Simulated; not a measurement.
This script drives the Python package of the program (0.2.0).

The script, `adiabatic_h3issi.py`:
```python
'''How H3ISSi relaxes after losing an electron.'''

import itertools
import warnings

import dft
from ase.data import atomic_numbers, covalent_radii
import numpy as np

warnings.simplefilter('ignore', dft.DeckWarning)

geometry_ang = [
    ('S', [-0.9853, -1.4356, -0.1059]),
    ('Si', [0.4579, 0.0827, 0.2886]),
    ('I', [-0.622, 2.2928, 0.2126]),
    ('H', [-1.3673, -0.8586, -1.286]),
    ('H', [1.5056, 0.0002, -0.7812]),
    ('H', [1.0531, -0.1455, 1.6258]),
]
system = dft.Crystal.molecule()
for symbol, xyz in geometry_ang:
    system = system.atom(symbol, xyz)

model = (
    system.calculation()
    .basis(gaussian='def2-SVP')
    .functional('PBE', dispersion='d4')
)
symbols = [site.symbol for site in system.cartesian_sites]
start = np.array([site.position_ang for site in system.cartesian_sites], dtype=float)
rep = model.relax(force_tolerance=0.01).run().report
end = np.array(rep['positions_ang'])

minimum = dft.Crystal.molecule()
for symbol, place in zip(symbols, end):
    minimum = minimum.atom(symbol, place.tolist())
ion = (
    minimum.calculation()
    .basis(gaussian='def2-SVP')
    .functional('PBE', dispersion='d4')
    .charge(1)
    .spin('collinear', total=1)
)
vertical = ion.run().report
settled = ion.relax(force_tolerance=0.01, max_steps=80).run().report
print(f'vertical ionisation energy   {vertical["free_energy_ev"] - rep["free_energy_ev"]:.3f} eV')
print(f'adiabatic, no zero point     {settled["free_energy_ev"] - rep["free_energy_ev"]:.3f} eV')
print(f'relaxation energy of the ion {vertical["free_energy_ev"] - settled["free_energy_ev"]:.3f} eV')
ionised = np.array(settled['positions_ang'])
# pairs closer than 1.2 times the sum of covalent radii, before or after
radius = [covalent_radii[atomic_numbers[s]] for s in symbols]
span = lambda where, i, j: np.linalg.norm(where[i] - where[j])
bonded = [(i, j) for i, j in itertools.combinations(range(len(symbols)), 2) if min(span(end, i, j), span(ionised, i, j)) < 1.2 * (radius[i] + radius[j])]
print('pair        before    after (A)')
for i, j in bonded:
    print(f'{symbols[i]}{i}-{symbols[j]}{j}'.ljust(10), f'{span(end, i, j):8.4f} {span(ionised, i, j):8.4f}')
for first, second in list(itertools.combinations(bonded, 2)):
    shared = set(first) & set(second)
    if shared and symbols[(j := shared.pop())] != 'H':
        i, k = sorted((set(first) | set(second)) - {j})
        u, v = ionised[i] - ionised[j], ionised[k] - ionised[j]
        angle = np.degrees(np.arccos(np.clip(u @ v / np.linalg.norm(u) / np.linalg.norm(v), -1, 1)))
        print(f'final angle {symbols[i]}{i}-{symbols[j]}{j}-{symbols[k]}{k}: {angle:.2f} deg')
```

It is started by `python adiabatic_h3issi.py`. Estimate its wall time and peak memory on 1 thread of Arm Neoverse V2 (shared host).

It took about 61 s, with a peak of 0.25 GiB, for 3 runs of the engine.

```console
$ python adiabatic_h3issi.py
vertical ionisation energy   9.253 eV
adiabatic, no zero point     8.922 eV
relaxation energy of the ion 0.331 eV
pair        before    after (A)
S0-Si1       2.1491   2.2066
S0-H3        1.3639   1.3718
Si1-I2       2.4746   2.4934
Si1-H4       1.5004   1.4908
Si1-H5       1.4981   1.4888
final angle Si1-S0-H3: 94.76 deg
final angle S0-Si1-I2: 86.41 deg
final angle S0-Si1-H4: 113.33 deg
final angle S0-Si1-H5: 109.04 deg
final angle I2-Si1-H4: 112.08 deg
final angle I2-Si1-H5: 111.31 deg
final angle H4-Si1-H5: 119.79 deg
```

The energies are electronic: no zero-point or thermal terms, and the basis set is short of its limit. The product may relax into another structure. Each relaxation finds its nearest minimum, which needn't be the lowest. def2 sets replace the cores of elements past krypton by effective core potentials.
